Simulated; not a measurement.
# FH2ISi: interaction energy of a dimer with the counterpoise correction in Python

Aim: the interaction energy of a dimer with the counterpoise correction, for FH2ISi, run from a script.

Computed with an electronic-structure code, driven from Python. Level of theory: PBE+D4/def2-SVP.

**1. The structure**

Bond lengths: F1–Si2 1.600 Å, Si2–I3 2.472 Å, Si2–H4 1.472 Å, Si2–H5 1.489 Å. Angles: F1–Si2–I3 111.4°, F1–Si2–H4 109.6°, F1–Si2–H5 108.6°, I3–Si2–H4 110.8°, I3–Si2–H5 109.9°, H4–Si2–H5 106.4°.

No structure file is read: the coordinates are typed or built in the script.

**2. The script**

dimer_fh2isi.py reads:

```python
'''Interaction energy of two FH2ISi molecules, with the counterpoise correction.'''

import dft as az

FIRST = [
    ('F', (-0.4262, -0.2476, 1.5875)),
    ('Si', (0.0943, -0.1193, 0.0802)),
    ('I', (-1.2732, 1.481, -1.2151)),
    ('H', (0.0919, -1.4459, -0.5571)),
    ('H', (1.513, 0.3316, 0.1046)),
]
SECOND = [
    ('F', (0.4064, -0.5268, 5.6069)),
    ('Si', (-0.3569, -1.534, 4.626)),
    ('I', (1.2321, -2.9481, 3.3674)),
    ('H', (-1.2188, -0.7711, 3.7089)),
    ('H', (-1.2638, -2.3915, 5.4378)),
]

def energy(atoms, ghosts=()):
    molecule = az.Crystal.molecule()
    for symbol, xyz in atoms:
        molecule = molecule.atom(symbol, xyz)
    calc = (
        molecule.calculation()
        .basis(gaussian='def2-SVP')  # the orbital basis, by name
        .functional('PBE', dispersion='d4')
    )
    deck = calc.input()
    if ghosts:
        deck = deck.set(az.key.basis.gaussian.ghost_atoms, [{'symbol': s, 'position_ang': list(xyz)} for s, xyz in ghosts])
    return az.Session.from_dict(deck).plan().execute().report['free_energy_ev']


def main() -> None:
    # ghost atoms carry the functions of the partner
    both = energy(FIRST + SECOND)
    alone = energy(FIRST) + energy(SECOND)
    ghosted = energy(FIRST, SECOND) + energy(SECOND, FIRST)
    print(f'dimer {both:.6f} eV')
    print(f'interaction, uncorrected   {96.485332 * (both - alone):8.3f} kJ/mol')
    print(f'interaction, counterpoise  {96.485332 * (both - ghosted):8.3f} kJ/mol')
    print(f'basis-set superposition    {96.485332 * (alone - ghosted):8.3f} kJ/mol')


if __name__ == '__main__':
    main()
```

**3. Running it**

Started as:

```console
> python dimer_fh2isi.py
```

The log of the run:

```text
dimer -37437.049083 eV
interaction, uncorrected    -10.921 kJ/mol
interaction, counterpoise    -3.327 kJ/mol
basis-set superposition       7.594 kJ/mol
```

Run time: 15 s. Hardware: 1 thread of Arm Neoverse V1, shared host; peak memory 0.24 GiB.

Lines on the test bed's own set-up are left out of the output.

**4. The engine's runs**

The 5 runs, in the order started:

```csv
run,system,ghost atoms,energy (eV),SCF cycles,CPU time (s)
1,F2H4I2Si2,not set,-37437.0491,18,5
2,FH2ISi,not set,-18718.4680,16,1.3
3,FH2ISi,not set,-18718.4679,16,1.3
4,FH2ISi,a list of 5,-18718.5364,16,3.4
5,FH2ISi,a list of 5,-18718.4782,16,3.4
```

Totals carry meaning only in balanced differences at one level of theory.

**5. Outcome**

| quantity | value |
| --- | --- |
| interaction energy, uncorrected | -10.921 kJ/mol |
| interaction energy, counterpoise | -3.327 kJ/mol |
| runs compared | 5 |

**Reading.** The counterpoise correction takes away 70 % of the apparent binding. Uncorrected it is -10.921 kJ/mol, with the counterpoise correction -3.327 kJ/mol; the difference, 7.59 kJ/mol, is the superposition error. The dimer is a generated trial pose of unrelaxed monomers, not a minimum, so the figure is no binding energy, and the basis set is small. def2 sets replace the cores of elements past krypton by effective core potentials.
